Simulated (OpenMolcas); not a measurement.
# Os⁶⁺ among point charges: CASSCF and CASPT2 levels and susceptibility

Aim: the splitting of the states of Os⁶⁺ in the field of 4 point charges, its lowest levels with spin-orbit coupling and its magnetic susceptibility.

The numbers are computed with OpenMolcas 26.06 (state-averaged CASSCF and CASPT2, spin-orbit coupling by RASSI with atomic mean-field integrals), except any that are marked as measured or tabulated.

## Step 1: What is computed

| Property | Result |
| --- | --- |
| Species | Os⁶⁺ (osmium, Z = 76, 70 electrons) |
| Basis | ANO-RCC-VDZP [7s6p4d2f1g], 68 functions |
| Scalar Hamiltonian | DKH2, point nucleus |
| Inactive shells | 1s 2s 2p 3s 3p 3d 4s 4p 4d 4f 5s 5p |
| Active space | 2 electrons in 5 orbitals (5d) |
| Some configurations of this space | 5d2 |
| Orbitals | optimised for each spin and parity, averaged over all roots |

The outer shells:

5d2
```
5d [↑ ][↑ ][  ][  ][  ]
```

The ion sits among 4 point charges of -1.5 e arranged as a tetrahedron (Td), 2.26 Å from the ion.

The work runs as a chain of OpenMolcas steps in one folder; each step below is one input file. Labels, J, g values, rates, χT and fits are worked out afterwards by a script from the matrices that RASSI stores.

## Step 2: GATEWAY and SEWARD: basis and integrals

File a.inp:

```
&GATEWAY
Coord
1

Os 0.0 0.0 0.0
Basis=ANO-RCC-VDZP
Group=NoSym
NoMove
AngMom=0.0 0.0 0.0
AMFI
XField
4 Angstrom 0
1.304812 1.304812 1.304812 -1.500000
1.304812 -1.304812 -1.304812 -1.500000
-1.304812 1.304812 -1.304812 -1.500000
-1.304812 -1.304812 1.304812 -1.500000
&SEWARD
```

Launch:

```console
$ OMP_NUM_THREADS=1 MOLCAS_MEM=1689 MOLCAS_PROJECT=a pymolcas a.inp > a.log
```

The log of the run:

```text
Basis set label: OS.ANO-RCC...7S6P4D2F1G.

      Electronic valence basis set:
      ------------------
      Associated Effective Charge  76.000000 au
      Associated Actual Charge     76.000000 au
      Nuclear Model: Point charge

      Shell  nPrim  nBasis  Cartesian Spherical Contaminant
         s      24       7        X
         p      21       6        X
         d      15       4                 X
         f      11       2                 X
         g       4       1                 X
                  Relativistic Douglas-Kroll-Hess integrals:
                    - DKH order of Hamiltonian: 2
                    - DKH order of Properties : 0
                  Atomic mean-field integrals
```

## Step 3: CASSCF: triplets, 10 roots

File a.inp:

```
&RASSCF
FileOrb=start.orb
Symmetry=1
Spin=3
nActEl=2 0 0
Inactive=34
Ras2=5
CIRoot=10 10 1
SDav=10
CIMx=300
Iter=120 100
PrWF=0.3
OrbListing=Nothing
MaxOrb=0
>>> COPY $Project.JobIph JOB001
```

start.orb holds the contracted functions of the basis, ordered by shell, or the orbitals of the step before.

The log of the run, shortened:

```text
[...]
      Number of active orbitals                  5
[...]
      Spin quantum number                      1.0
[...]
      Active orbitals                            5
[...]
      Number of CSFs                            10
      Number of root(s) required                10
[...]
      Convergence after  8 iterations
[...]
      Natural orbitals and occupation numbers for root  1
      sym 1:  -0.000000   1.000000   1.000000  -0.000000  -0.000000
      Natural orbitals and occupation numbers for root  2
      sym 1:  -0.000000   0.960034   0.039966   0.039966   0.960034
      Natural orbitals and occupation numbers for root  3
      sym 1:   0.986888   0.013112   0.986888   0.000000   0.013112
::    RASSCF root number  1 Total energy: -17238.13202706
::    RASSCF root number  2 Total energy: -17238.12547968
::    RASSCF root number  3 Total energy: -17238.12547968
[...]
::    RASSCF root number  7 Total energy: -17238.12035885
::    RASSCF root number  8 Total energy: -17238.06045792
::    RASSCF root number  9 Total energy: -17238.06045792
::    RASSCF root number 10 Total energy: -17238.06045792
```

## Step 4: CASSCF: singlets, 15 roots

File a.inp:

```
&RASSCF
FileOrb=start.orb
Symmetry=1
Spin=1
nActEl=2 0 0
Inactive=34
Ras2=5
CIRoot=15 15 1
SDav=15
CIMx=300
Iter=120 100
PrWF=0.3
OrbListing=Nothing
MaxOrb=0
>>> COPY $Project.JobIph JOB002
```

The log of the run, shortened:

```text
[...]
      Number of active orbitals                  5
[...]
      Spin quantum number                      0.0
[...]
      Active orbitals                            5
[...]
      Number of CSFs                            15
      Number of root(s) required                15
[...]
      Convergence after  7 iterations
[...]
      Natural orbitals and occupation numbers for root  1
      sym 1:   0.144041   0.756849   0.310641   0.031622   0.756849
      Natural orbitals and occupation numbers for root  2
      sym 1:   0.180161   0.756849   0.013561   0.292580   0.756849
      Natural orbitals and occupation numbers for root  3
      sym 1:   0.513720   0.051504   0.616180   0.339023   0.479573
::    RASSCF root number  1 Total energy: -17238.07140687
::    RASSCF root number  2 Total energy: -17238.07140687
::    RASSCF root number  3 Total energy: -17238.06660763
[...]
::    RASSCF root number 12 Total energy: -17238.03538703
::    RASSCF root number 13 Total energy: -17238.03538703
::    RASSCF root number 14 Total energy: -17238.03538703
::    RASSCF root number 15 Total energy: -17237.90813224
```

## Step 5: RASSI: spin-orbit coupling between the states

File a.inp:

```
&RASSI
NrOfJobIphs=2 10 15
1 2 3 4 5 6 7 8 9 10
1 2 3 4 5 6 7 8 9 10 11 12 13 14 15
IphNames
JOB001
JOB002
EJob
SpinOrbit
DIPRint=1.0
SOCoupling=1000.0
Subsets=2
Property=9
'ANGMOM' 1 'ANGMOM' 2 'ANGMOM' 3 'MLTPL  1' 1 'MLTPL  1' 2 'MLTPL  1' 3
'AMFI' 1 'AMFI' 2 'AMFI' 3
SOProperty=3
'ANGMOM' 1 'ANGMOM' 2 'ANGMOM' 3
```

The log of the run, shortened:

```text
SPIN-FREE ENERGIES:
  (Shifted by EMIN (a.u.) =     -17238.1320270635)
 SF State       Relative EMIN(au)   Rel lowest level(eV)    D:o, cm**(-1)      L_eff
     1             0.0000000000        0.0000000000              0.0000         3.0
     2             0.0065473801        0.1781632882           1436.9838         3.0
     3             0.0065473801        0.1781632882           1436.9838         3.0
     4             0.0065473801        0.1781632882           1436.9838         3.0
     5             0.0116682123        0.3175082323           2560.8766         3.0
     6             0.0116682123        0.3175082323           2560.8766         3.0
     7             0.0116682123        0.3175082323           2560.8766         3.0
    11             0.0606201940        1.6495595128          13304.5947         2.1
    12             0.0606201940        1.6495595128          13304.5947         2.1
    13             0.0654194353        1.7801535232          14357.9065         2.0
[...]
Eigenvalues of complex Hamiltonian:
   -----------------------------------
  (Shifted by EMIN (a.u.) =     -17238.1320270635)
 SO State       Relative EMIN(au)   Rel lowest level(eV)    D:o, cm**(-1)     J-value
     1            -0.0562317677        0.0000000000              0.0000         1.3
     2            -0.0562317677        0.0000000001              0.0000         1.7
     3            -0.0562317677        0.0000000000              0.0000         1.7
     4            -0.0539555434        0.0619392210            499.5735         1.3
     5            -0.0539555433        0.0619392211            499.5735         1.8
     6            -0.0058646357        1.3705594832          11054.3077         2.4
     7            -0.0048159554        1.3990955281          11284.4665         2.4
     8            -0.0048159554        1.3990955281          11284.4665         2.4
     9            -0.0048159554        1.3990955280          11284.4665         2.4
    10            -0.0040630328        1.4195835961          11449.7139         2.1
    11            -0.0040630328        1.4195835963          11449.7139         2.8
[...]
```

Time for these steps: 7.1 s (1 thread of Arm Neoverse V1, shared host).

Spin-free states, with their symmetry labels:

```csv
state,degeneracy,E (cm-1),free-ion L (%)
3A2,1,0,F (100)
3T2,3,1437,F (100)
3T1,3,2561,F (100)
1E,2,13305,D (96)
1T2,3,14358,D (99)
3T1,3,15708,P (100)
1A1,1,19925,G (100)
1T1,3,20288,G (100)
1E,2,20786,G (96)
1T2,3,21210,G (99)
1A1,1,49139,S (100)
```

With spin-orbit coupling:

```
E (cm-1)  Degeneracy  Label  2S+1
     0.0           3     T2     3
   499.6           2      E     3
   11054           1     A2     3
   11284           3     T2     3
   11450           3     T1     3
   18274           1     A1     3
   19420           3     T2     3
   20060           2      E     3
   20274           3     T1     3
   20789           1     A1     3
   22455           2      E     3
   22542           3     T2     3
   25345           3     T1     3
   34785           1     A1     1
   34968           2      E     1
   35015           3     T1     1
   35503           3     T2     1
   37521           2      E     3
   37848           3     T2     3
   65574           1     A1     1
```

Powder χT (cm³ K/mol): 0.09 at 2 K, 0.10 at 5 K, 0.10 at 10 K, 0.11 at 20 K, 0.13 at 50 K, 0.17 at 100 K, 0.20 at 150 K, 0.24 at 200 K, 0.26 at 250 K, 0.28 at 300 K.

A ligand-field fit to the states below 45000 cm-1 gives 10Dq = -1447 cm-1, B = 930 cm-1 and C = 3854 cm-1 (C/B = 4.15), with a deviation of 11 cm-1.

## Step 6: CASPT2: IPEA 0.25, imaginary shift 0.1 (closed shells correlated: 4f 5s 5p)

File a.inp:

```
>>> COPY JOB001 $Project.JobIph
&CASPT2
Multistate=10 1 2 3 4 5 6 7 8 9 10
NoMult
Frozen=23
IPEA=0.25
Imaginary=0.1
MaxIter=60
WThr=0.0 0.3 0.05
PrWF=0.5
NoMix
>>> COPY JOB002 $Project.JobIph
&CASPT2
Multistate=15 1 2 3 4 5 6 7 8 9 10 11 12 13 14 15
NoMult
Frozen=23
IPEA=0.25
Imaginary=0.1
MaxIter=60
WThr=0.0 0.3 0.05
PrWF=0.5
NoMix
```

Launch:

```console
$ OMP_NUM_THREADS=1 MOLCAS_MEM=1689 MOLCAS_PROJECT=a pymolcas a.inp > a.log
```

The log of the run:

```text
Orbital specifications:
      -----------------------

      Symmetry species                           1
                                                 a
      Frozen orbitals                           23
      Inactive orbitals                         11
      Active orbitals                            5
      Secondary orbitals                        29
      Deleted orbitals                           0
      Number of basis functions                 68
Type of calculation                        SS-CASPT2
      Fock operator                              state-specific
      IPEA shift                                 0.25
      Real shift                                 0.00
      Imaginary shift                            0.10
      The input orbitals will be transformed to quasi-canonical
Reference energy:      -17238.1320270635
      E2 (Non-variational):      -0.6198577701
      Shift correction:          -0.0000692880
      E2 (Variational):          -0.6199270581
      Total energy:          -17238.7519541216
      Residual norm:              0.0000000699
      Reference weight:           0.94653
      Contributions to the CASPT2 correlation energy
      Active & Virtual Only:         -0.0022652779
      One Inactive Excited:          -0.0846360858
      Two Inactive Excited:          -0.5329564064
Reference energy:      -17238.1254796835
      E2 (Non-variational):      -0.6203283504
      Shift correction:          -0.0000697785
      E2 (Variational):          -0.6203981290
      Total energy:          -17238.7458778124
      Residual norm:              0.0000000859
      Reference weight:           0.94638
      Contributions to the CASPT2 correlation energy
      Active & Virtual Only:         -0.0023707801
      One Inactive Excited:          -0.0849094134
      Two Inactive Excited:          -0.5330481570
::    CASPT2 Root  1     Total energy: -17238.75195412
::    CASPT2 Root  2     Total energy: -17238.74587781
::    CASPT2 Root  3     Total energy: -17238.74567454
::    CASPT2 Root  4     Total energy: -17238.74597748
::    CASPT2 Root  5     Total energy: -17238.74114681
::    CASPT2 Root  6     Total energy: -17238.74197758
::    CASPT2 Root  7     Total energy: -17238.74105240
::    CASPT2 Root  8     Total energy: -17238.68908980
::    CASPT2 Root  9     Total energy: -17238.68897393
::    CASPT2 Root 10     Total energy: -17238.68908499
Orbital specifications:
      -----------------------

      Symmetry species                           1
                                                 a
      Frozen orbitals                           23
      Inactive orbitals                         11
      Active orbitals                            5
      Secondary orbitals                        29
      Deleted orbitals                           0
      Number of basis functions                 68
Type of calculation                        SS-CASPT2
      Fock operator                              state-specific
      IPEA shift                                 0.25
      Real shift                                 0.00
      Imaginary shift                            0.10
      The input orbitals will be transformed to quasi-canonical
Reference energy:      -17238.0714068696
      E2 (Non-variational):      -0.6290956239
      Shift correction:          -0.0001122868
      E2 (Variational):          -0.6292079107
      Total energy:          -17238.7006147803
      Residual norm:              0.0000002050
      Reference weight:           0.94249
      Contributions to the CASPT2 correlation energy
      Active & Virtual Only:         -0.0078842941
      One Inactive Excited:          -0.0831544411
      Two Inactive Excited:          -0.5380568888
Reference energy:      -17238.0714068696
      E2 (Non-variational):      -0.6291191042
      Shift correction:          -0.0001123073
      E2 (Variational):          -0.6292314115
      Total energy:          -17238.7006382811
      Residual norm:              0.0000002050
      Reference weight:           0.94248
      Contributions to the CASPT2 correlation energy
      Active & Virtual Only:         -0.0078842896
      One Inactive Excited:          -0.0831548048
      Two Inactive Excited:          -0.5380800098
::    CASPT2 Root  1     Total energy: -17238.70061478
::    CASPT2 Root  2     Total energy: -17238.70063828
::    CASPT2 Root  3     Total energy: -17238.69676672
::    CASPT2 Root  4     Total energy: -17238.69653017
::    CASPT2 Root  5     Total energy: -17238.69677590
::    CASPT2 Root  6     Total energy: -17238.66889352
::    CASPT2 Root  7     Total energy: -17238.66676859
::    CASPT2 Root  8     Total energy: -17238.66668958
::    CASPT2 Root  9     Total energy: -17238.66559647
::    CASPT2 Root 10     Total energy: -17238.66440567
::    CASPT2 Root 11     Total energy: -17238.66440647
::    CASPT2 Root 12     Total energy: -17238.66252883
::    CASPT2 Root 13     Total energy: -17238.66279016
::    CASPT2 Root 14     Total energy: -17238.66245986
::    CASPT2 Root 15     Total energy: -17238.54876284
```

This run: 8.6 s of run time, 1 thread of Arm Neoverse V1, shared host.

SS-CASPT2: lowest energy less the reference's lowest, -0.6199 hartree; reference weights 0.941 to 0.947.

Spin-free states, with their symmetry labels:

```csv
state,degeneracy,E (cm-1),free-ion L (%)
3A2,1,0,F (100)
3T2,3,1341,F (100)
3T1,3,2318,F (100)
1E,2,11265,D (96)
1T2,3,12129,D (99)
3T1,3,13806,P (100)
1A1,1,18230,G (100)
1T1,3,18788,G (100)
1E,2,19215,G (96)
1T2,3,19613,G (99)
1A1,1,44595,S (100)
```

With spin-orbit coupling:

```
E (cm-1)  Degeneracy  Label  2S+1
       0           3     T2     3
     420           2      E     3
   11310           1     A2     3
   11470           3     T2     3
   11650           3     T1     3
   16580           1     A1     3
   19470           3     T2     3
   20000           2      E     3
   20200           3     T1     3
   20510           1     A1     3
   21010           3     T2     3
   21020           2      E     3
   23800           3     T1     3
   33720           1     A1     1
   33870           2      E     1
   34090           3     T1     1
   34420           3     T2     1
   36080           2      E     1
   36240           3     T2     3
   61620           1     A1     1
```

Powder χT (cm³ K/mol): 0.10 at 2 K, 0.10 at 5 K, 0.11 at 10 K, 0.12 at 20 K, 0.14 at 50 K, 0.19 at 100 K, 0.23 at 150 K, 0.26 at 200 K, 0.29 at 250 K, 0.31 at 300 K.

## Step 7: The methods side by side

A. CASSCF
B. SS-CASPT2, IPEA 0.25, imaginary shift 0.1 (closed shells correlated: 4f 5s 5p)

```csv
method,ground state,first state of that spin (cm-1),first gap with spin-orbit (cm-1),χT at 300 K
A,3A2,3T2 1437,499.6,0.28
B,3A2,3T2 1341,421.5,0.31
```

## Step 8: What came out

```
                                            quantity                                                                           value
                                              method  SS-CASPT2, IPEA 0.25, imaginary shift 0.1 (closed shells correlated: 4f 5s 5p)
                              spin-free ground state                                                 3A2, 1-fold in its orbital part
first state of the same spin within the active space                                                                3T2 at 1340 cm⁻¹
                                        lowest level                                                                       3-fold T2
                                          next level                                                                      421.5 cm⁻¹
                                         χT at 300 K                                                                  0.31 cm³ K/mol
                           effective moment at 300 K                                                                         1.57 μB
```

Cost by method:

```csv
method,time of its own steps,time with the reference
A. CASSCF,7.1 s,7.1 s
"B. SS-CASPT2, IPEA 0.25, imaginary shift 0.1, +4f 5s 5p",8.6 s,16 s
```

Times are of one thread on a shared host.

The spin-free ground state (3A2) comes to 100 % from free-ion F terms and keeps the highest spin of the shell. χT at 300 K is 0.31, against 1.00 cm³ K/mol for the spin alone, so spin-orbit coupling lowers it. CASPT2 does not keep the components of a term degenerate, and the means are used. The field of point charges can differ much from that of real complexes. Point charges carry no covalency, so the field is a model and not that of real ligands.
